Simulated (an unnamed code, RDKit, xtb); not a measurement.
**C5H5Cl2FO: ranking a sample of isomers**

Which of a sample of isomers of C5H5Cl2FO is the most stable in the gas at 298.15 K, and what are its properties? The sample is small against all isomers, and the most stable one of this formula need not be in it.

Plan: many cheap relaxations first (GFN2-xTB), then density-functional screening, relaxation at B3LYP/def2-SVP, vibrations (at GFN2-xTB) and a final energy. The numbers are computed, not measured.

**1. Possible bonding patterns**

Isomers were taken from a list of plausible structures; this is a sample, not all of them. That gives 9 candidates.

| label | SMILES | spin |
| --- | --- | --- |
| c090 | O=C1CC(F)(C(Cl)Cl)C1 | singlet |
| c116 | C#C[C@H](CO)C(F)(Cl)Cl | singlet |
| c151 | F[C@@H]1OC=CCC1(Cl)Cl | singlet |
| c395 | O=C1[C@@H](F)[C@H](Cl)[C@@H]1CCl | singlet |
| c408 | O=C=CCC(Cl)(Cl)CF | singlet |
| c439 | FC1=CCO[C@@H]1C(Cl)Cl | singlet |
| c683 | O=C1CC(C(F)(Cl)Cl)C1 | singlet |
| c875 | CCC(Cl)(Cl)C(F)=C=O | singlet |
| c930 | COC1=C[C@@H]1C(F)(Cl)Cl | singlet |

Candidates are built by distance geometry, with a force field where one applies, in up to four conformers (letters a to d).

**2. First filter: tight binding**

All 30 starts are relaxed the same way. One of them, c930d (taken from a list of plausible isomers, embedded by distance geometry and MMFF94), in full:

File start.xyz:

```xyz
14
c930d
C      1.732009     2.805011    -2.028255
C      0.356531     1.498053    -0.802405
C     -0.070833     1.365241     0.444709
C     -0.256647     0.271698    -0.408856
C      0.505950    -1.052387    -0.362019
Cl     0.890440    -1.607148    -1.974937
Cl     1.989539    -0.965769     0.630911
F     -0.311730    -1.934950     0.238029
O      1.641505     1.824553    -1.098009
H      2.747099     3.104035    -2.280879
H      1.295189     3.794954    -1.675989
H      1.246628     2.562417    -2.952489
H      0.566994     1.586589     1.286995
H     -1.234811     0.091084    -0.783415
```

Launch:

```
$ xtb start.xyz --gfn 2 --opt
```

Log, shortened:

```text
* xtb version 6.7.1
[...]
          :  # basis functions                  53          :
[...]
          :  # electrons                        52          :
[...]
          :  Hamiltonian                  GFN2-xTB          :
[...]
          :  net charge                          0          :
          :  unpaired electrons                  0          :
[...]
   *** convergence criteria satisfied after 15 iterations ***
[...]
   *** GEOMETRY OPTIMIZATION CONVERGED AFTER 52 ITERATIONS ***
[...]
   *** convergence criteria satisfied after 3 iterations ***
[...]
         ::                     SUMMARY                     ::
         :::::::::::::::::::::::::::::::::::::::::::::::::::::
         :: total energy             -31.064312058975 Eh    ::
         :: gradient norm              0.000372246716 Eh/a0 ::
         :: HOMO-LUMO gap              5.022387095796 eV    ::
         ::.................................................::
         :: SCC energy               -31.298839828994 Eh    ::
         :: -> isotropic ES            0.032707434011 Eh    ::
         :: -> anisotropic ES          0.000164988484 Eh    ::
         :: -> anisotropic XC          0.000498714577 Eh    ::
         :: -> dispersion             -0.012656934061 Eh    ::
         :: repulsion energy           0.234527770019 Eh    ::
         :: add. restraining           0.000000000000 Eh    ::
         :: total charge               0.000000000000 e     ::
         :::::::::::::::::::::::::::::::::::::::::::::::::::::
[...]
        26        2.0000           -0.4021375             -10.9427 (HOMO)
        27                         -0.2175681              -5.9203 (LUMO)
[...]
     #   Z          covCN         q      C6AA      α(0)
     1   6          3.665     0.021    20.483     6.491
     2   6          2.857     0.167    24.393     8.095
     3   6          2.885    -0.088    30.213     9.011
     4   6          3.911    -0.057    21.541     6.597
     5   6          3.535     0.307    16.922     6.037
     6  17          1.093    -0.153   103.975    15.600
     7  17          1.091    -0.138   103.490    15.564
     8   9          0.852    -0.193    11.154     3.946
     9   8          1.703    -0.209    17.474     5.644
    10   1          0.925     0.079     1.993     2.208
    11   1          0.924     0.059     2.212     2.326
    12   1          0.924     0.065     2.143     2.289
    13   1          0.927     0.087     1.904     2.158
    14   1          0.925     0.054     2.271     2.357
[...]
     #   Z sym  total        # sym  WBO       # sym  WBO       # sym  WBO
 ---------------------------------------------------------------------------
     1   6      3.923 --    10      0.980    11      0.979    12      0.978
                             9      0.950
     2   6      3.926 --     3      1.784     9      1.156     4      0.922
     3   6      3.919 --     2      1.784    13      0.964     4      0.921
                             9      0.154
     4   6      3.887 --     5      0.974    14      0.953     2      0.922
                             3      0.921
     5   6      3.864 --     8      0.978     4      0.974     7      0.946
                             6      0.921
     6  17      1.054 --     5      0.921
     7  17      1.070 --     5      0.946
     8   9      1.100 --     5      0.978
     9   8      2.329 --     2      1.156     1      0.950     3      0.154
[...]
molecular dipole:
                 x           y           z       tot (Debye)
 q only:       -0.061       1.315      -0.291
   full:       -0.047       0.999      -0.365       2.705
molecular quadrupole (traceless):
[...]
          | TOTAL ENERGY              -31.064312058975 Eh   |
          | GRADIENT NORM               0.000372246716 Eh/α |
          | HOMO-LUMO GAP               5.022387095796 eV   |
           -------------------------------------------------
[...]
```

**3. What the search left**

30 of the 30 relaxations converged; 2 ended on a minimum already found. 28 distinct structures remain, the lowest 22 here:

| label | start | SMILES after | spin | energy (kcal/mol) |
| --- | --- | --- | --- | --- |
| c151a | drawn | F[C@@H]1OC=CCC1(Cl)Cl | singlet | 0.0 |
| c151b | drawn | F[C@@H]1OC=CCC1(Cl)Cl | singlet | 4.6 |
| c683a | drawn | O=C1CC(C(F)(Cl)Cl)C1 | singlet | 10.8 |
| c683b | drawn | O=C1CC(C(F)(Cl)Cl)C1 | singlet | 10.9 |
| c090c | drawn | O=C1CC(F)(C(Cl)Cl)C1 | singlet | 12.7 |
| c090a | drawn | O=C1CC(F)(C(Cl)Cl)C1 | singlet | 14.2 |
| c439b | drawn | FC1=CCO[C@@H]1C(Cl)Cl | singlet | 15.3 |
| c439a | drawn | FC1=CCO[C@@H]1C(Cl)Cl | singlet | 15.6 |
| c439c | drawn | FC1=CCO[C@@H]1C(Cl)Cl | singlet | 16.3 |
| c395b | drawn | O=C1[C@@H](F)[C@H](Cl)[C@@H]1CCl | singlet | 18.2 |
| c395a | drawn | O=C1[C@@H](F)[C@H](Cl)[C@@H]1CCl | singlet | 18.8 |
| c395c | drawn | O=C1[C@@H](F)[C@H](Cl)[C@@H]1CCl | singlet | 19.3 |
| c408c | drawn | O=C=CCC(Cl)(Cl)CF | singlet | 19.9 |
| c408d | drawn | O=C=CCC(Cl)(Cl)CF | singlet | 19.9 |
| c408b | drawn | O=C=CCC(Cl)(Cl)CF | singlet | 20.0 |
| c408a | drawn | O=C=CCC(Cl)(Cl)CF | singlet | 20.0 |
| c875d | drawn | CCC(Cl)(Cl)C(F)=C=O | singlet | 26.8 |
| c875b | drawn | CCC(Cl)(Cl)C(F)=C=O | singlet | 27.7 |
| c875c | drawn | CCC(Cl)(Cl)C(F)=C=O | singlet | 29.3 |
| c875a | drawn | CCC(Cl)(Cl)C(F)=C=O | singlet | 29.5 |
| c116a | drawn | C#C[C@H](CO)C(F)(Cl)Cl | singlet | 47.1 |
| c116c | drawn | C#C[C@H](CO)C(F)(Cl)Cl | singlet | 47.6 |

**4. Second filter: single points**

A choice of the minima (the low ones first, few conformers of a pattern, up to a cap) and the lowest that fell apart get a single point at r2SCAN-D4/def2-SVP on the tight-binding geometry, and one at HF/STO-3G for comparison. The lowest singlets are also tried as triplets at the same geometry (label ending in t). Within 30 kcal/mol but not screened, among others: c439c, c395c, c408b, c408a, c875c, c875a. The first, c151a:

File input.yaml:

```yaml
crystal:
  periodic: [false, false, false]
  atoms:
    - symbol: C
      position_ang: [0.606985, -0.092412, 0.738488]
    - symbol: C
      position_ang: [2.270073, -0.357809, -0.868750]
    - symbol: C
      position_ang: [1.518530, 0.125837, -1.843784]
    - symbol: C
      position_ang: [0.067512, 0.452509, -1.638592]
    - symbol: C
      position_ang: [-0.420274, -0.264329, -0.391529]
    - symbol: Cl
      position_ang: [-1.999160, 0.348365, 0.142201]
    - symbol: Cl
      position_ang: [-0.559657, -2.016584, -0.695048]
    - symbol: F
      position_ang: [0.721767, 1.259966, 0.993731]
    - symbol: O
      position_ang: [1.838731, -0.597808, 0.415845]
    - symbol: H
      position_ang: [0.281421, -0.561656, 1.675586]
    - symbol: H
      position_ang: [3.307274, -0.630339, -0.972620]
    - symbol: H
      position_ang: [1.937641, 0.299155, -2.819144]
    - symbol: H
      position_ang: [-0.525668, 0.147871, -2.501769]
    - symbol: H
      position_ang: [-0.062662, 1.531102, -1.499869]
basis:
  gaussian: {orbitals: def2-SVP}
hamiltonian: {xc: r2scan, dispersion: d4}
scf: {lower_state_search: off}
```

Launch:

```
$ dft run input.yaml --threads 4 --pin off --max-ram 7830MiB --events-out events.jsonl --progress --plain --runs-dir runs
```

Log, shortened:

```text
Warning: RAYON_NUM_THREADS=4 ignored (pool sized by the plan → 4); use --threads N
Functional definition: r2SCAN
  name "r2SCAN"
[...]
1761 factors; their error is unknown
[...]
mean field -35052.93614431 eV, -1288.1716435701 hartree, gradient 5.1e-6 eV, S^2 0.000000; 0 other end points of the search recorded, 0 dependent functions left out
reference -35052.93615312 eV, -1288.1716438937 hartree; 43, 43 occupied and 116, 116 virtual orbitals, 1761 factors
Total energy: -35053.06166488 eV, -1288.1762563658 hartree
Checks for a lower state left out: stability, starts, cluster_reference, orbital_swaps, neighbouring_geometries, increment
```

It took 2.5 s on 4 threads of Arm Neoverse V1, shared host; peak memory 0.24 GiB.

Relative energies in kcal/mol, each column from its lowest structure that stays in one piece:

| label | SMILES | spin | GFN2-xTB | HF/STO-3G | r2SCAN-D4/def2-SVP |
| --- | --- | --- | --- | --- | --- |
| c151a | F[C@@H]1OC=CCC1(Cl)Cl | singlet | 0.0 | 0.0 | 0.0 |
| c151b | F[C@@H]1OC=CCC1(Cl)Cl | singlet | 4.6 | 1.6 | 3.2 |
| c683a | O=C1CC(C(F)(Cl)Cl)C1 | singlet | 10.8 | 4.2 | 4.7 |
| c683b | O=C1CC(C(F)(Cl)Cl)C1 | singlet | 10.9 | 5.1 | 5.2 |
| c090c | O=C1CC(F)(C(Cl)Cl)C1 | singlet | 12.7 | 8.6 | 8.1 |
| c090a | O=C1CC(F)(C(Cl)Cl)C1 | singlet | 14.2 | 7.8 | 9.2 |
| c408c | O=C=CCC(Cl)(Cl)CF | singlet | 19.9 | 37.0 | 11.0 |
| c408d | O=C=CCC(Cl)(Cl)CF | singlet | 19.9 | 36.9 | 11.2 |
| c395b | O=C1[C@@H](F)[C@H](Cl)[C@@H]1CCl | singlet | 18.2 | 7.9 | 14.2 |
| c395a | O=C1[C@@H](F)[C@H](Cl)[C@@H]1CCl | singlet | 18.8 | 7.4 | 16.2 |
| c439b | FC1=CCO[C@@H]1C(Cl)Cl | singlet | 15.3 | 5.6 | 16.5 |
| c439a | FC1=CCO[C@@H]1C(Cl)Cl | singlet | 15.6 | 5.9 | 17.4 |
| c875d | CCC(Cl)(Cl)C(F)=C=O | singlet | 26.8 | 38.6 | 23.8 |
| c875b | CCC(Cl)(Cl)C(F)=C=O | singlet | 27.7 | 39.5 | 28.0 |
| c683at | O=C1CC(C(F)(Cl)Cl)C1 | triplet | – | – | 87.5 |
| c151at | F[C@@H]1OC=CCC1(Cl)Cl | triplet | – | – | 96.7 |

**5. Relaxing the best candidates**

6 candidates are relaxed at B3LYP/def2-SVP (chosen among the lowest in one piece, one conformer a pattern). The first, c151a:

Changes to input.yaml since step 4:

```diff
@@ -32,4 +32,9 @@
 basis:
-  gaussian: {orbitals: def2-SVP}
-hamiltonian: {xc: r2scan, dispersion: d4}
-scf: {lower_state_search: off}
+  gaussian:
+    orbitals: def2-SVP
+hamiltonian:
+  xc: {name: B3LYP}
+scf:
+  lower_state_search: "off"
+relax:
+  f_tol: 0.006
```

Launch:

```
$ dft run input.yaml --threads 4 --pin off --max-ram 7830MiB --events-out events.jsonl --progress --plain --runs-dir runs
```

Log, shortened:

```text
Warning: RAYON_NUM_THREADS=4 ignored (pool sized by the plan → 4); use --threads N
[...]
Functional definition: B3LYP
  name "B3LYP"
[...]
1742 factors; integrals over basis functions are off by at most 3.7e-4 eV
[...]
mean field -35060.18585906 eV, -1288.4380656728 hartree, gradient 4.0e-6 eV, S^2 0.000000; 0 other end points of the search recorded, 0 dependent functions left out
[...]
reference -35060.18611556 eV, -1288.4380750991 hartree; 43, 43 occupied and 116, 116 virtual orbitals, 1742 factors
relax step   1: F+E_penalty+E_count = -35060.18585906 eV  Δ(F+E_penalty+E_count) = +0.000e0 eV  max|allowed force component| = 6.282e-1 eV/Å  Δτ_max = 0.0000 Å  (16 SCF iters, accepted)
[...]
relax step   7: F+E_penalty+E_count = -35060.24058322 eV  Δ(F+E_penalty+E_count) = +7.316e-6 eV  max|allowed force component| = 9.060e-3 eV/Å  Δτ_max = 0.0020 Å  (14 SCF iters, rejected (line search))
[...]
Atom 5 at    -2.009117     0.413272     0.146686 Å, force    -0.000861    -0.000045    -0.000239 eV/Å
Atom 6 at    -0.620218    -2.037510    -0.671347 Å, force    -0.000097     0.000772    -0.000136 eV/Å
Atom 7 at     0.707888     1.249959     1.014260 Å, force    -0.000156    -0.000172     0.000435 eV/Å
Atom 8 at     1.849549    -0.590573     0.405366 Å, force    -0.001253     0.002158    -0.000878 eV/Å
Atom 9 at     0.283594    -0.612611     1.667265 Å, force    -0.000130    -0.000006     0.000447 eV/Å
Atom 10 at     3.351324    -0.595430    -0.972484 Å, force     0.000722    -0.000408    -0.000677 eV/Å
Atom 11 at     1.976149     0.297655    -2.840037 Å, force    -0.000387    -0.000209    -0.000650 eV/Å
Atom 12 at    -0.545452     0.128287    -2.501782 Å, force    -0.000285     0.000168    -0.000465 eV/Å
Atom 13 at    -0.081520     1.522131    -1.506884 Å, force     0.000014     0.000190     0.000549 eV/Å
Dipole moment:     0.157614     0.018418    -0.290140 e Å
Checks for a lower state left out: stability, starts, cluster_reference, orbital_swaps, neighbouring_geometries, increment
```

Run time: 26 s. Hardware: 4 threads of Arm Neoverse V1, shared host; peak memory 0.47 GiB.

Energy change by step (eV): 0.0000, -0.0467, -0.0534, -0.0544, -0.0547, -0.0547, -0.0547, -0.0547.

After the run. Bond lengths: C2–C3 1.336 Å, C3–C4 1.506 Å, C1–C5 1.547 Å, C4–C5 1.527 Å, C5–Cl6 1.799 Å, C5–Cl7 1.806 Å, C1–F8 1.373 Å, C1–O9 1.386 Å, C2–O9 1.374 Å, C1–H10 1.099 Å, C2–H11 1.091 Å, C3–H12 1.091 Å, C4–H13 1.100 Å, C4–H14 1.104 Å. Some angles: C2–C3–C4 121.5°, C3–C2–O9 124.4°, C3–C4–C5 109.9°, C1–C5–C4 109.7°, C1–C5–Cl6 109.1°, C1–C5–Cl7 107.1°, C4–C5–Cl6 111.1°, C4–C5–Cl7 110.8°, Cl6–C5–Cl7 108.9°, C5–C1–F8 107.4°.

**6. After refinement**

| label | spin | r2SCAN-D4/def2-SVP (kcal/mol) | B3LYP/def2-SVP, relaxed (kcal/mol) | time |
| --- | --- | --- | --- | --- |
| c151a | singlet | 0.0 | 0.0 | 26 s |
| c683a | singlet | 4.7 | 3.9 | 40 s |
| c090c | singlet | 8.1 | 6.4 | 37 s |
| c408c | singlet | 11.0 | 7.8 | 29 s |
| c395b | singlet | 14.2 | 10.6 | 31 s |
| c439b | singlet | 16.5 | 13.7 | 31 s |

c151a: Bond lengths: C2–C3 1.336 Å, C3–C4 1.506 Å, C1–C5 1.547 Å, C4–C5 1.527 Å, C5–Cl6 1.799 Å, C5–Cl7 1.806 Å, C1–F8 1.373 Å, C1–O9 1.386 Å, C2–O9 1.374 Å, C1–H10 1.099 Å, C2–H11 1.091 Å, C3–H12 1.091 Å, C4–H13 1.100 Å, C4–H14 1.104 Å. Some angles: C2–C3–C4 121.5°, C3–C2–O9 124.4°, C3–C4–C5 109.9°, C1–C5–C4 109.7°, C1–C5–Cl6 109.1°, C1–C5–Cl7 107.1°, C4–C5–Cl6 111.1°, C4–C5–Cl7 110.8°, Cl6–C5–Cl7 108.9°, C5–C1–F8 107.4°.

c683a: Bond lengths: C1–C2 1.534 Å, C2–C3 1.560 Å, C3–C4 1.517 Å, C1–C5 1.534 Å, C3–C5 1.560 Å, C4–Cl6 1.799 Å, C4–Cl7 1.799 Å, C4–F8 1.352 Å, C1–O9 1.197 Å, C2–H10 1.102 Å, C2–H11 1.100 Å, C3–H12 1.098 Å, C5–H13 1.100 Å, C5–H14 1.102 Å. Some angles: C1–C2–C3 87.6°, C2–C1–C5 92.4°, C2–C1–O9 133.7°, C5–C1–O9 133.7°, C2–C3–C4 116.5°, C2–C3–C5 90.5°, C4–C3–C5 116.5°, C3–C4–Cl6 110.6°, C3–C4–Cl7 110.6°, C3–C4–F8 110.5°.

c090c: Bond lengths: C1–C2 1.537 Å, C2–C3 1.556 Å, C3–C4 1.530 Å, C1–C5 1.535 Å, C3–C5 1.550 Å, C4–Cl6 1.792 Å, C4–Cl7 1.796 Å, C3–F8 1.381 Å, C1–O9 1.196 Å, C2–H10 1.099 Å, C2–H11 1.102 Å, C4–H12 1.097 Å, C5–H13 1.100 Å, C5–H14 1.102 Å. Some angles: C1–C2–C3 87.9°, C2–C1–C5 92.3°, C2–C1–O9 133.7°, C5–C1–O9 134.0°, C2–C3–C4 116.9°, C2–C3–C5 91.0°, C2–C3–F8 112.1°, C4–C3–C5 117.3°, C4–C3–F8 106.1°, C5–C3–F8 113.2°.

c408c: Bond lengths: C1–C2 1.322 Å, C2–C3 1.510 Å, C3–C4 1.538 Å, C4–C5 1.528 Å, C4–Cl6 1.812 Å, C4–Cl7 1.809 Å, C5–F8 1.376 Å, C1–O9 1.164 Å, C2–H10 1.094 Å, C3–H11 1.100 Å, C3–H12 1.101 Å, C5–H13 1.102 Å, C5–H14 1.101 Å. Some angles: C1–C2–C3 123.6°, C2–C1–O9 179.2°, C2–C3–C4 114.2°, C3–C4–C5 113.9°, C3–C4–Cl6 110.6°, C3–C4–Cl7 107.9°, C5–C4–Cl6 106.2°, C5–C4–Cl7 109.2°, Cl6–C4–Cl7 109.0°, C4–C5–F8 109.6°.

**7. Vibrations and thermal terms**

The lowest few in one piece go on as finalists (c439b drops out). In this search the thermal terms come from GFN2-xTB at its own nearest minimum. The first, c151a:

File start.xyz:

```xyz
14
c151a
C      0.603269    -0.094095     0.752191
C      2.295961    -0.339302    -0.869404
C      1.529872     0.128990    -1.858464
C      0.071633     0.437538    -1.645104
C     -0.430419    -0.264444    -0.385515
Cl    -2.009117     0.413272     0.146686
Cl    -0.620218    -2.037510    -0.671347
F      0.707888     1.249959     1.014260
O      1.849549    -0.590573     0.405366
H      0.283594    -0.612611     1.667265
H      3.351324    -0.595430    -0.972484
H      1.976149     0.297655    -2.840037
H     -0.545452     0.128287    -2.501782
H     -0.081520     1.522131    -1.506884
```

Launch:

```
$ xtb start.xyz --gfn 2 --ohess tight
```

Log, shortened:

```text
* xtb version 6.7.1
[...]
          :  # basis functions                  53          :
[...]
          :  # electrons                        52          :
[...]
          :  Hamiltonian                  GFN2-xTB          :
[...]
          :  net charge                          0          :
          :  unpaired electrons                  0          :
[...]
   *** convergence criteria satisfied after 12 iterations ***
[...]
   *** GEOMETRY OPTIMIZATION CONVERGED AFTER 7 ITERATIONS ***
[...]
   *** convergence criteria satisfied after 3 iterations ***
[...]
         ::                     SUMMARY                     ::
         :::::::::::::::::::::::::::::::::::::::::::::::::::::
         :: total energy             -31.149662293488 Eh    ::
         :: gradient norm              0.000171590791 Eh/a0 ::
         :: HOMO-LUMO gap              5.113044208685 eV    ::
         ::.................................................::
         :: SCC energy               -31.365349432328 Eh    ::
         :: -> isotropic ES            0.038752362396 Eh    ::
         :: -> anisotropic ES         -0.001343264989 Eh    ::
         :: -> anisotropic XC         -0.001222316849 Eh    ::
         :: -> dispersion             -0.013582553266 Eh    ::
         :: repulsion energy           0.215687138840 Eh    ::
         :: add. restraining           0.000000000000 Eh    ::
         :: total charge              -0.000000000000 e     ::
         :::::::::::::::::::::::::::::::::::::::::::::::::::::
[...]
        26        2.0000           -0.4172024             -11.3527 (HOMO)
        27                         -0.2293016              -6.2396 (LUMO)
[...]
molecular dipole:
                 x           y           z       tot (Debye)
 q only:        0.566       0.070      -0.833
   full:        0.380      -0.044      -0.687       1.998
molecular quadrupole (traceless):
[...]
          | TOTAL ENERGY              -31.149662293902 Eh   |
          | TOTAL ENTHALPY            -31.048820072230 Eh   |
          | TOTAL FREE ENERGY         -31.092257965939 Eh   |
          | GRADIENT NORM               0.000174021148 Eh/α |
[...]
```

**8. Thermal terms of the finalists**

As xtb prints them, at 298.15 K, with its own treatment of low modes:

| label | SMILES | spin | lowest mode (cm⁻¹) | zero-point (kcal/mol) | G − E (kcal/mol) |
| --- | --- | --- | --- | --- | --- |
| c151a | F[C@@H]1OC=CCC1(Cl)Cl | singlet | 105 | 57.3 | 36.0 |
| c683a | O=C1CC(C(F)(Cl)Cl)C1 | singlet | 50 | 56.5 | 34.4 |
| c090c | O=C1CC(F)(C(Cl)Cl)C1 | singlet | 36 | 56.3 | 34.3 |
| c408c | O=C=CCC(Cl)(Cl)CF | singlet | 35 | 55.7 | 32.7 |
| c395b | O=C1[C@@H](F)[C@H](Cl)[C@@H]1CCl | singlet | 59 | 56.8 | 34.6 |

**9. Energies at the top level**

Each finalist gets a single point at CCSD(T)/def2-SVP + MP2/def2-TZVPP - MP2/def2-SVP.

c151a, CCSD(T)/def2-SVP:

File input.yaml:

```yaml
crystal:
  periodic: [false, false, false]
  atoms:
    - {symbol: C, position_ang: [0.603269, -0.094095, 0.752191]}
    - {symbol: C, position_ang: [2.295961, -0.339302, -0.869404]}
    - {symbol: C, position_ang: [1.529872, 0.128990, -1.858464]}
    - {symbol: C, position_ang: [0.071633, 0.437538, -1.645104]}
    - {symbol: C, position_ang: [-0.430419, -0.264444, -0.385515]}
    - {symbol: Cl, position_ang: [-2.009117, 0.413272, 0.146686]}
    - {symbol: Cl, position_ang: [-0.620218, -2.037510, -0.671347]}
    - {symbol: F, position_ang: [0.707888, 1.249959, 1.014260]}
    - {symbol: O, position_ang: [1.849549, -0.590573, 0.405366]}
    - {symbol: H, position_ang: [0.283594, -0.612611, 1.667265]}
    - {symbol: H, position_ang: [3.351324, -0.595430, -0.972484]}
    - {symbol: H, position_ang: [1.976149, 0.297655, -2.840037]}
    - {symbol: H, position_ang: [-0.545452, 0.128287, -2.501782]}
    - {symbol: H, position_ang: [-0.081520, 1.522131, -1.506884]}
basis:
  gaussian:
    orbitals: def2-SVP
correlation:
  method: ccsd_t
  frozen_orbitals: {F: 1, C: 1, O: 1, Cl: 5, H: 0}
```

Launch:

```
$ dft run input.yaml --threads 4 --pin off --max-ram 7830MiB --events-out events.jsonl --progress --plain --runs-dir runs
```

Log, shortened:

```text
Warning: RAYON_NUM_THREADS=4 ignored (pool sized by the plan → 4); use --threads N
Functional definition: HF
  name "HF"
[...]
1564 factors; integrals over basis functions are off by at most 1.3e-3 eV
[...]
mean field -34965.14749332 eV, -1284.9454701512 hartree, gradient 8.4e-6 eV, S^2 0.000000; 0 other end points of the search recorded, 0 dependent functions left out
17 core orbitals not correlated: weight in the atoms' cores, before any rotation towards them, 1.000 or more for the frozen orbitals, at most 0.000 for the correlated occupied ones
reference -34965.14749332 eV, -1284.9454701512 hartree; 26, 26 occupied and 116, 116 virtual orbitals, 1564 factors
second order -35.40831099 eV of doubles, -0.00000000 eV of singles
cycle   1  -36.03985490 eV  change   -6.3e-1 eV  update   1.3e-1
[...]
cycle   9  -37.11063763 eV  change   -3.5e-6 eV  update   2.9e-5
perturbative correction -1.17949789 eV, -0.0433457478 hartree
Total energy: -35003.43762883 eV, -1286.3526066773 hartree
```

Wall time 59 s (4 threads of Arm Neoverse V1, shared host); peak memory 1.7 GiB.

(Part 1 of 2 ends here.)
